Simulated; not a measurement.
# TiSi: magnetic states, part 2 of 2

This session on TiSi sets out to relax the cell, then find which magnetic order is lowest, then follow the energy without spin against volume.

DFT PBE, scalar-relativistic, plane waves, PAW. Earlier steps stand in the parts before.

### 4 Full relaxation

The input, input.yaml:

```yaml
crystal:
  lattice:
    - [0.0, 2.8898670036, 2.8898670036]
    - [2.8898670036, 0.0, 2.8898670036]
    - [2.8898670036, 2.8898670036, 0.0]
  atoms:
    - { symbol: Ti, position: [0.0, 0.0, 0.0] }
    - { symbol: Si, position: [0.25, 0.25, 0.25] }
basis:
  ecutwfc: 420
kpoints:
  mp_grid: { grid: [10, 10, 10] }
hamiltonian:
  xc: pbe
scf:
  occupations: { method: gaussian, width: 0.01 }
output:
  forces: true
  stress: true
  eigenvalues: true
  write_density: true
  write_potential: true
  elf: true
  volumetric_format: npy
relax:
  adjacent_minimum: "off"
  f_tol: 0.01
  max_steps: 80
  cell: { stress_tol: 0.05 }
```

The run is started by

```
$ dft run input.yaml --threads 1 --pin off --max-ram 2560MiB --backend cpu --events-out ev --progress --plain --runs-dir out
```

The log of the run, shortened:

```text
Warning: RAYON_NUM_THREADS=1 ignored (pool sized by the plan → 1); use --threads N
[...]
Pseudopotentials: kind: paw
Pseudopotential: Ti, paw, valence charge 12, recommended cutoff 420 eV (normal), Ti.paw
Pseudopotential: Si, paw, valence charge 4, recommended cutoff 420 eV (normal), Si.paw
Functional definition: PBE
[...]
Crystal: 2 atoms, lattice volume = 48.268 Å³
[...]
  F+E_penalty+E_count = -3134.27607662 eV   max|allowed force component| = 8.327e-17 eV/Å   (the final SCF, on the basis selected at the relaxed cell)
  cell:  # Å, volume = 48.5610 Å³
    - [9.171669659212062e-34, 2.8956929281866315, 2.8956929281866315]
    - [2.8956929281866315, 2.2419636944740597e-33, 2.8956929281866315]
    - [2.8956929281866315, 2.8956929281866315, 2.445778575789883e-33]
  atoms:
    - { symbol: Ti, position: [-4.026422922869608e-34, 2.3047800179184654e-34, 4.803939073492706e-34] }
    - { symbol: Si, position: [0.25, 0.25, 0.25] }
```

It took 8.1 s on 1 thread of Intel Xeon 6975P-C (Granite Rapids), shared host; peak memory 0.41 GiB.

Step by step:

| step | energy from step 1 (eV/cell) | largest force component (eV/Å) | pressure (GPa) | volume (Å³) |
| --- | --- | --- | --- | --- |
| 1 | 0.0000 | 0.0000 | 0.41 | 48.27 |
| 2 | -0.0004 | 0.0000 | 0.04 | 48.56 |
| 3 | -0.0004 | 0.0000 | 0.04 | 48.56 |

Step 1 is the start. Step 3 repeats the geometry before it on a plane-wave basis chosen anew for that cell, so its energy need not be comparable with the rows above.

Lengths and angles in the start's conventional setting:

|  | before | after | change |
| --- | --- | --- | --- |
| a (Å) | 5.780 | 5.791 | +0.2 % |
| b (Å) | 5.780 | 5.791 | +0.2 % |
| c (Å) | 5.780 | 5.791 | +0.2 % |
| volume (Å³/atom) | 24.13 | 24.28 | +0.6 % |
| shortest distance (Å) | 2.503 | 2.508 | +0.2 % |
| space group (0.01 Å) | F-43m | F-43m | same |

Forces and stress were held to the start's 24 operations: a distortion of lower symmetry was not tested.

Axes a, b and c in the maps are those of this run's conventional cell (a, b, c = 5.791, 5.791, 5.791 Å).

Density in a lattice plane of the grid's cell (edges 5.79 and 5.79 Å, at 0.000 of the third edge), which holds Ti.

Ten even steps from ' ' (0.03 e/Å³) to '@' (10.22 e/Å³):
```
%%##==..                                  ..==##
--::..                                      ..::
                                                
                                                
                                                
                                                
                                                
                    ..::--::..                  
                  ..==##%%##==..                
                  ..++%%@@%%++..                
                  ..==##%%##==..                
                    ..::--::..                  
                                                
                                                
                                                
                                                
                                                
--::..                                      ..::
%%##==..                                  ..==##
@@%%++..                                  ..++%%
```
Columns run along the first of these edges and rows up along the second, over one cell in 24 and 20 even steps from the bottom left corner. Atoms in the plane (fractional): Ti at (0.00, 0.00), Ti at (0.50, 0.50).

ELF in the same plane.

Ten even steps from ' ' (0.00) to '@' (0.73):
```
--**%%++......::::....      ....::::......++%%**
%%%%**--..::======--....  ....--======::..--**%%
--::::::--**####**==--......--==**####**--::::::
    ..--##@@@@@@%%**==::..::==**%%@@@@@@##--..  
....--**%%@@@@@@%%**--......--**%%@@@@@@%%**--..
..::==**%%@@@@@@##--..      ..==##@@@@@@%%**==::
....--==**####**--::::::--::::::--**####**==--..
  ....--======::..--**%%%%%%**--..::======--....
    ....::::......++%%**--**%%++......::::....  
      ........  ..++##::  ::##++..  ........    
    ....::::......++%%**--**%%++......::::....  
  ....--======::..--**%%%%%%**--..::======--....
....--==**####**--::::::--::::::--**####**==--..
..::==**%%@@@@@@##--..      ..--##@@@@@@%%**==::
....--**%%@@@@@@%%**--......--**%%@@@@@@%%**--..
    ..==##@@@@@@%%**==::..::==**%%@@@@@@##--..  
--::::::--**####**==--......--==**####**--::::::
%%%%**--..::======--....  ....--======::..--**%%
--**%%++......::::....      ....::::......++%%**
  ::##++..  ........          ........  ..++##::
```
Columns run along the first of these edges and rows up along the second, over one cell in 24 and 20 even steps from the bottom left corner. Atoms in the plane (fractional): Ti at (0.00, 0.00), Ti at (0.50, 0.50).

Both are smooth fields of the valence electrons: close to the nuclei they are not physical.

The highest ELF values outside the cores: 0.86 on the Si–Ti line, 1.0 Å from Si.

### 5 Start: large parallel starting moments

The input, input.yaml:

```yaml
crystal:
  lattice:
    - [0.0, 2.8956929282, 2.8956929282]
    - [2.8956929282, 0.0, 2.8956929282]
    - [2.8956929282, 2.8956929282, 0.0]
  atoms:
    - { symbol: Ti, position: [0.0, 0.0, 0.0], spin: 2.5 }
    - { symbol: Si, position: [0.25, 0.25, 0.25] }
basis:
  ecutwfc: 420
kpoints:
  mp_grid: { grid: [10, 10, 10] }
hamiltonian:
  xc: pbe
scf:
  occupations: { method: gaussian, width: 0.01 }
  lower_state_search: "off"
output:
  forces: true
  stress: true
  eigenvalues: true
  populations: true
magnetization:
  spin_polarized: true
```

The run is started by

```
$ dft run input.yaml --threads 1 --pin off --max-ram 2560MiB --backend cpu --events-out ev --progress --plain --runs-dir out
```

The log of the run, shortened:

```text
Warning: RAYON_NUM_THREADS=1 ignored (pool sized by the plan → 1); use --threads N
[...]
Pseudopotentials: kind: paw
Pseudopotential: Ti, paw, valence charge 12, recommended cutoff 420 eV (normal), Ti.paw
Pseudopotential: Si, paw, valence charge 4, recommended cutoff 420 eV (normal), Si.paw
Functional definition: PBE
[...]
Crystal: 2 atoms, lattice volume = 48.561 Å³
Basis set: ecut = 420 eV, 941 PW (Γ), exchange–correlation on 60×60×60 points (8 copies of the dense FFT grid, shifted against one another)
[...]
WARN: the starting moments were not kept: the SCF closed with an absolute magnetisation of 2.7e-6 μB, where they sum to 2.5 μB in size (1 site). That is at most 0.1 of that sum. Measured as dr2_m measures the in/out step, that magnetisation stands 1.0e-12 eV from none, at or under the [...]
  atom   2  Si     0.00000000    -0.00000000    -0.00000000
[...]
--- Stress (GPa, compression-positive) ---
        0.037447      -0.000000      -0.000000
        0.000000       0.037447       0.000000
       -0.000000       0.000000       0.037447
  P = ⅓ Tr σ = 0.0374 GPa (0.374 kbar)
--- Band table (eV; the first three rows and the last of 94) ---
  k-point 0 ↑: bands = ["-51.0125", "-27.2656", "-27.2656", "-27.2656", "-1.9913", "4.9317", "4.9317", "4.9317", "6.9552", "6.9552", "11.5240", "12.0089", "12.0089", "12.0089"]
[...]
--- Löwdin populations: 2 sites ---
  site symbol       q [e]    m [muB]
     0     Ti     11.1916     0.0000
     1     Si      4.7487    -0.0000
  spilling = 0.003732 (of n_electrons = 16.000000)
```

Wall time 7.4 s (1 thread of Intel Xeon 6975P-C (Granite Rapids), shared host); peak memory 0.42 GiB.

Read-out: -1567.1380 eV/atom at zero smearing, pressure 0.04 GPa and a gap of 0.16 eV on the mesh. The moments have vanished. The log warns that the starting moments were lost.

### 6 Magnetic start: antiferromagnetic, doubled cell, propagation vector (0, 0, 1/2)

The input, input.yaml:

```yaml
crystal:
  lattice:
    - [0.0, 2.8956929282, 2.8956929282]
    - [2.8956929282, 0.0, 2.8956929282]
    - [5.7913858564, 5.7913858564, 0.0]
  atoms:
    - { symbol: Ti, position: [1.0, 0.0, 0.0], spin: 1.0 }
    - { symbol: Si, position: [0.25, 0.25, 0.125] }
    - { symbol: Ti, position: [1.0, 0.0, 0.5], spin: -1.0 }
    - { symbol: Si, position: [0.25, 0.25, 0.625] }
basis:
  ecutwfc: 420
kpoints:
  mp_grid: { grid: [10, 10, 5] }
hamiltonian:
  xc: pbe
scf:
  occupations: { method: gaussian, width: 0.01 }
  lower_state_search: "off"
output:
  forces: true
  stress: true
  eigenvalues: true
  populations: true
magnetization:
  spin_polarized: true
```

The run is started by

```
$ dft run input.yaml --threads 1 --pin off --max-ram 2560MiB --backend cpu --events-out ev --progress --plain --runs-dir out
```

The log of the run, shortened:

```text
Warning: RAYON_NUM_THREADS=1 ignored (pool sized by the plan → 1); use --threads N
[...]
Pseudopotentials: kind: paw
Pseudopotential: Ti, paw, valence charge 12, recommended cutoff 420 eV (normal), Ti.paw
Pseudopotential: Si, paw, valence charge 4, recommended cutoff 420 eV (normal), Si.paw
Functional definition: PBE
[...]
Crystal: 4 atoms, lattice volume = 97.122 Å³
Basis set: ecut = 420 eV, 1901 PW (Γ), exchange–correlation on 60×60×120 points (8 copies of the dense FFT grid, shifted against one another)
[...]
WARN: the starting moments were not kept: the SCF closed with an absolute magnetisation of 1.6e-5 μB, where they sum to 2 μB in size (2 sites). That is at most 0.1 of that sum. Measured as dr2_m measures the in/out step, that magnetisation stands 2.1e-11 eV from none, at or under the [...]
  atom   3  Ti    -0.00000047    -0.00000047     0.00000047
  atom   4  Si     0.00000097     0.00000097    -0.00000097
[...]
--- Stress (GPa, compression-positive) ---
        0.037447      -0.000003       0.000003
       -0.000003       0.037447       0.000003
        0.000003       0.000003       0.037447
  P = ⅓ Tr σ = 0.0374 GPa (0.374 kbar)
--- Band table (eV; the first three rows and the last of 116) ---
[... band rows left out ...]
[...]
--- Löwdin populations: 4 sites ---
  site symbol       q [e]    m [muB]
     0     Ti     11.1916    -0.0000
     1     Si      4.7487     0.0000
     2     Ti     11.1916     0.0000
     3     Si      4.7487    -0.0000
  spilling = 0.003732 (of n_electrons = 32.000000)
```

It took 14 s on 1 thread of Intel Xeon 6975P-C (Granite Rapids), shared host; peak memory 0.46 GiB.

This run gives -1567.1380 eV/atom at zero smearing, pressure 0.04 GPa and a gap of 0.16 eV on the mesh. The moments have vanished. The log warns that the starting moments were lost.

### 7 Which state is lowest

All runs keep the base geometry. A propagation vector, in units of the reciprocal vectors, doubles the cell. Energies are extrapolated to zero smearing. Site moments are spin moments in atom-centred spheres that scale with the neighbour distance.

```
                                                          start                    ends  energy above the lowest (meV/atom)  site moments (μB)  gap on the mesh (eV)  pressure (GPa)  CPU time
                                                        no spin  non-magnetic (imposed)                                0.00               none                  0.16             0.0     8.1 s
                                large parallel starting moments            non-magnetic                                0.00     none over 0.05                  0.16             0.0     7.4 s
antiferromagnetic, doubled cell, propagation vector (0, 0, 1/2)            non-magnetic                                0.00     none over 0.05                  0.16             0.0      14 s
```

### 8 V/V0 = 1.06, start: no spin polarisation

The input, input.yaml:

```yaml
crystal:
  lattice:
    - [0.0, 2.9524856394, 2.9524856394]
    - [2.9524856394, 0.0, 2.9524856394]
    - [2.9524856394, 2.9524856394, 0.0]
  atoms:
    - { symbol: Ti, position: [0.0, 0.0, 0.0] }
    - { symbol: Si, position: [0.25, 0.25, 0.25] }
basis:
  ecutwfc: 420
kpoints:
  mp_grid: { grid: [10, 10, 10] }
hamiltonian:
  xc: pbe
scf:
  occupations: { method: gaussian, width: 0.01 }
  lower_state_search: "off"
output:
  forces: true
  stress: true
  eigenvalues: true
  write_density: true
  write_potential: true
  elf: true
  volumetric_format: npy
```

The run is started by

```
$ dft run input.yaml --threads 1 --pin off --max-ram 2560MiB --backend cpu --events-out ev --progress --plain --runs-dir out
```

The log of the run, shortened:

```text
Warning: RAYON_NUM_THREADS=1 ignored (pool sized by the plan → 1); use --threads N
[...]
Pseudopotentials: kind: paw
Pseudopotential: Ti, paw, valence charge 12, recommended cutoff 420 eV (normal), Ti.paw
Pseudopotential: Si, paw, valence charge 4, recommended cutoff 420 eV (normal), Si.paw
Functional definition: PBE
[...]
Crystal: 2 atoms, lattice volume = 51.475 Å³
[...]
  atom   1  Ti     0.00000000    -0.00000000    -0.00000000
  atom   2  Si     0.00000000    -0.00000000     0.00000000
[...]
--- Stress (GPa, compression-positive) ---
       -3.210805      -0.000000      -0.000000
       -0.000000      -3.210805       0.000000
       -0.000000       0.000000      -3.210805
  P = ⅓ Tr σ = -3.2108 GPa (-32.108 kbar)
--- Band table (eV; the first three rows and the last of 47) ---
  k-point 0: bands = ["-51.6684", "-27.9111", "-27.9111", "-27.9111", "-2.3360", "4.4532", "4.4532", "4.4532", "6.3745", "6.3745", "10.6404", "11.1107"]
[...]
```

It took 1.9 s on 1 thread of Intel Xeon 6975P-C (Granite Rapids), shared host; peak memory 0.41 GiB.

The maps below are laid out on this run's own conventional cell (a, b, c = 5.905, 5.905, 5.905 Å).

Density in a lattice plane of the grid's cell (edges 5.90 and 5.90 Å, at 0.000 of the third edge), which holds Ti.

Values in e/Å³, 12 rows by 12 columns:
```
 5.39  2.26  0.22  0.10  0.06  0.04  0.03  0.04  0.06  0.10  0.22  2.26
 0.28  0.22  0.16  0.13  0.09  0.06  0.05  0.06  0.09  0.13  0.16  0.22
 0.08  0.10  0.13  0.14  0.13  0.10  0.08  0.10  0.13  0.14  0.13  0.10
 0.05  0.06  0.09  0.13  0.16  0.22  0.28  0.22  0.16  0.13  0.09  0.06
 0.03  0.04  0.06  0.10  0.22  2.26  5.39  2.27  0.22  0.10  0.06  0.04
 0.02  0.03  0.05  0.08  0.28  5.39 10.21  5.39  0.28  0.08  0.05  0.03
 0.03  0.04  0.06  0.10  0.22  2.26  5.39  2.26  0.22  0.10  0.06  0.04
 0.05  0.06  0.09  0.13  0.16  0.22  0.28  0.22  0.16  0.13  0.09  0.06
 0.08  0.10  0.13  0.14  0.13  0.10  0.08  0.10  0.13  0.14  0.13  0.10
 0.28  0.22  0.16  0.13  0.09  0.06  0.05  0.06  0.09  0.13  0.16  0.22
 5.39  2.27  0.22  0.10  0.06  0.04  0.03  0.04  0.06  0.10  0.22  2.26
10.21  5.39  0.28  0.08  0.05  0.03  0.02  0.03  0.05  0.08  0.28  5.39
```
Columns run along the first of these edges and rows up along the second, over one cell in 12 and 12 even steps from the bottom left corner. Atoms in the plane (fractional): Ti at (0.00, 0.00), Ti at (0.50, 0.50).

ELF in the same plane.

Ten even steps from '0' (0.00) to '9' (0.72):
```
368511122110001122111586
886312444211011244421368
222236776431113467763222
001479998642124689997410
113689998631113689998631
124689997410001479998642
113467763222222236776431
011244421368886312444211
001122111586368511122110
000111101572027510111100
001122111586368511122110
011244421368886312444211
113467763222222236776431
124689997410001479998642
113689998631113689998631
001479998642124689997410
222236776431113467763222
886312444211011244421368
368511122110001122111586
027510111100000111101572
```
Columns run along the first of these edges and rows up along the second, over one cell in 24 and 20 even steps from the bottom left corner. Atoms in the plane (fractional): Ti at (0.00, 0.00), Ti at (0.50, 0.50).

Both are smooth fields of the valence electrons: close to the nuclei they are not physical.

Outside the cores ELF peaks at 0.87 on the Si–Ti line, 1.0 Å from Si.

Read-out: -1567.1229 eV/atom at zero smearing, pressure -3.21 GPa and a gap of 0.24 eV on the mesh.

### 9 V/V0 = 1.12, start: no spin polarisation

The input, input.yaml:

```yaml
crystal:
  lattice:
    - [0.0, 3.0071736901, 3.0071736901]
    - [3.0071736901, 0.0, 3.0071736901]
    - [3.0071736901, 3.0071736901, 0.0]
  atoms:
    - { symbol: Ti, position: [0.0, 0.0, 0.0] }
    - { symbol: Si, position: [0.25, 0.25, 0.25] }
basis:
  ecutwfc: 420
kpoints:
  mp_grid: { grid: [10, 10, 10] }
hamiltonian:
  xc: pbe
scf:
  occupations: { method: gaussian, width: 0.01 }
  lower_state_search: "off"
output:
  forces: true
  stress: true
  eigenvalues: true
```

The run is started by

```
$ dft run input.yaml --threads 1 --pin off --max-ram 2560MiB --backend cpu --events-out ev --progress --plain --runs-dir out
```

The log of the run, shortened:

```text
Warning: RAYON_NUM_THREADS=1 ignored (pool sized by the plan → 1); use --threads N
[...]
Pseudopotentials: kind: paw
Pseudopotential: Ti, paw, valence charge 12, recommended cutoff 420 eV (normal), Ti.paw
Pseudopotential: Si, paw, valence charge 4, recommended cutoff 420 eV (normal), Si.paw
Functional definition: PBE
[...]
Crystal: 2 atoms, lattice volume = 54.388 Å³
[...]
  atom   1  Ti     0.00000000    -0.00000000    -0.00000000
  atom   2  Si     0.00000000    -0.00000000    -0.00000000
[...]
--- Stress (GPa, compression-positive) ---
       -5.681256       0.000000      -0.000000
        0.000000      -5.681256       0.000000
       -0.000000       0.000000      -5.681256
  P = ⅓ Tr σ = -5.6813 GPa (-56.813 kbar)
--- Band table (eV; the first three rows and the last of 47) ---
  k-point 0: bands = ["-52.2564", "-28.4908", "-28.4908", "-28.4908", "-2.6444", "4.0233", "4.0233", "4.0233", "5.8506", "5.8506", "9.8384", "10.2954"]
[...]
```

It took 1.7 s on 1 thread of Intel Xeon 6975P-C (Granite Rapids), shared host; peak memory 0.4 GiB.

This run gives -1567.0820 eV/atom at zero smearing, pressure -5.68 GPa and a gap of 0.29 eV on the mesh.

### 10 V/V0 = 1.2, start: no spin polarisation

input.yaml, as its differences from that of step 9:

```diff
@@ -2,5 +2,5 @@
   lattice:
-    - [0.0, 3.0071736901, 3.0071736901]
-    - [3.0071736901, 0.0, 3.0071736901]
-    - [3.0071736901, 3.0071736901, 0.0]
+    - [0.0, 3.0771329039, 3.0771329039]
+    - [3.0771329039, 0.0, 3.0771329039]
+    - [3.0771329039, 3.0771329039, 0.0]
   atoms:
```

The run is started by

```
$ dft run input.yaml --threads 1 --pin off --max-ram 2560MiB --backend cpu --events-out ev --progress --plain --runs-dir out
```

The log of the run, shortened:

```text
Warning: RAYON_NUM_THREADS=1 ignored (pool sized by the plan → 1); use --threads N
[...]
Pseudopotentials: kind: paw
Pseudopotential: Ti, paw, valence charge 12, recommended cutoff 420 eV (normal), Ti.paw
Pseudopotential: Si, paw, valence charge 4, recommended cutoff 420 eV (normal), Si.paw
Functional definition: PBE
[...]
Crystal: 2 atoms, lattice volume = 58.273 Å³
[...]
  atom   1  Ti     0.00000000    -0.00000000     0.00000000
  atom   2  Si     0.00000000    -0.00000000     0.00000000
[...]
--- Stress (GPa, compression-positive) ---
       -8.050464       0.000000      -0.000000
        0.000000      -8.050464       0.000000
       -0.000000       0.000000      -8.050464
  P = ⅓ Tr σ = -8.0505 GPa (-80.505 kbar)
--- Band table (eV; the first three rows and the last of 47) ---
  k-point 0: bands = ["-52.9510", "-29.1770", "-29.1770", "-29.1770", "-3.0090", "3.5140", "3.5140", "3.5140", "5.2273", "5.2273", "8.8770", "9.3238"]
[...]
```

It took 1.5 s on 1 thread of Intel Xeon 6975P-C (Granite Rapids), shared host; peak memory 0.41 GiB.

Read-out: -1566.9978 eV/atom at zero smearing, pressure -8.05 GPa and a gap of 0.35 eV on the mesh.

### 11 V/V0 = 1.3, start: no spin polarisation

input.yaml, as its differences from that of step 10:

```diff
@@ -2,5 +2,5 @@
   lattice:
-    - [0.0, 3.0771329039, 3.0771329039]
-    - [3.0771329039, 0.0, 3.0771329039]
-    - [3.0771329039, 3.0771329039, 0.0]
+    - [0.0, 3.1603386534, 3.1603386534]
+    - [3.1603386534, 0.0, 3.1603386534]
+    - [3.1603386534, 3.1603386534, 0.0]
   atoms:
```

The run is started by

```
$ dft run input.yaml --threads 1 --pin off --max-ram 2560MiB --backend cpu --events-out ev --progress --plain --runs-dir out
```

The log of the run, shortened:

```text
Warning: RAYON_NUM_THREADS=1 ignored (pool sized by the plan → 1); use --threads N
[...]
Pseudopotentials: kind: paw
Pseudopotential: Ti, paw, valence charge 12, recommended cutoff 420 eV (normal), Ti.paw
Pseudopotential: Si, paw, valence charge 4, recommended cutoff 420 eV (normal), Si.paw
Functional definition: PBE
[...]
Crystal: 2 atoms, lattice volume = 63.129 Å³
[...]
  atom   1  Ti     0.00000000    -0.00000000    -0.00000000
  atom   2  Si     0.00000000     0.00000000     0.00000000
[...]
--- Stress (GPa, compression-positive) ---
       -9.933616       0.000000      -0.000000
       -0.000000      -9.933616       0.000000
       -0.000000       0.000000      -9.933616
  P = ⅓ Tr σ = -9.9336 GPa (-99.336 kbar)
--- Band table (eV; the first three rows and the last of 47) ---
  k-point 0: bands = ["-53.6996", "-29.9183", "-29.9183", "-29.9183", "-3.4042", "2.9625", "2.9625", "2.9625", "4.5491", "4.5491", "7.8201", "8.2685"]
[...]
```

Wall time 2 s (1 thread of Intel Xeon 6975P-C (Granite Rapids), shared host); peak memory 0.41 GiB.

This run gives -1566.8603 eV/atom at zero smearing, pressure -9.93 GPa and a gap of 0.41 eV on the mesh.

### 12 What the volume changes

The cell is scaled evenly at fixed fractional positions; V0 is the volume of the base cell. Start: no spin polarisation.

```
V/V0  energy above the lowest (meV/atom)  pressure (GPa)
1.06                                0.00            -3.2
1.12                                40.9            -5.7
1.20                                 125            -8.1
1.30                                 263            -9.9
```

### 13 Summary of results

What follows sums up all 2 parts. Changes of volume or cell count from the first structure of part 1.

| quantity | value |
| --- | --- |
| relaxed cell (conventional) | a = 5.791 Å, b = 5.791 Å, c = 5.791 Å, α = 90.00°, β = 90.00°, γ = 90.00° |
| space group (0.01 Å) | F-43m (No. 216) |
| volume | 24.28 Å³/atom |
| formation energy (elements from runs with the same settings, not shown) | +0.60 eV/atom |
| magnetic state | non-magnetic from all starts in the table |
| lowest point, start “no spin polarisation” | V/V0 = 1.06 |

The volume changed by +26 %, so the start was far from this level's equilibrium or the structure changed its character. All starts in the table end without moments: as far as tried, the cell is non-magnetic at this level. For the start “no spin polarisation” the lowest point lies at V/V0 = 1.06, the smallest volume tried; all points are expanded cells, and the minimum lies below them.
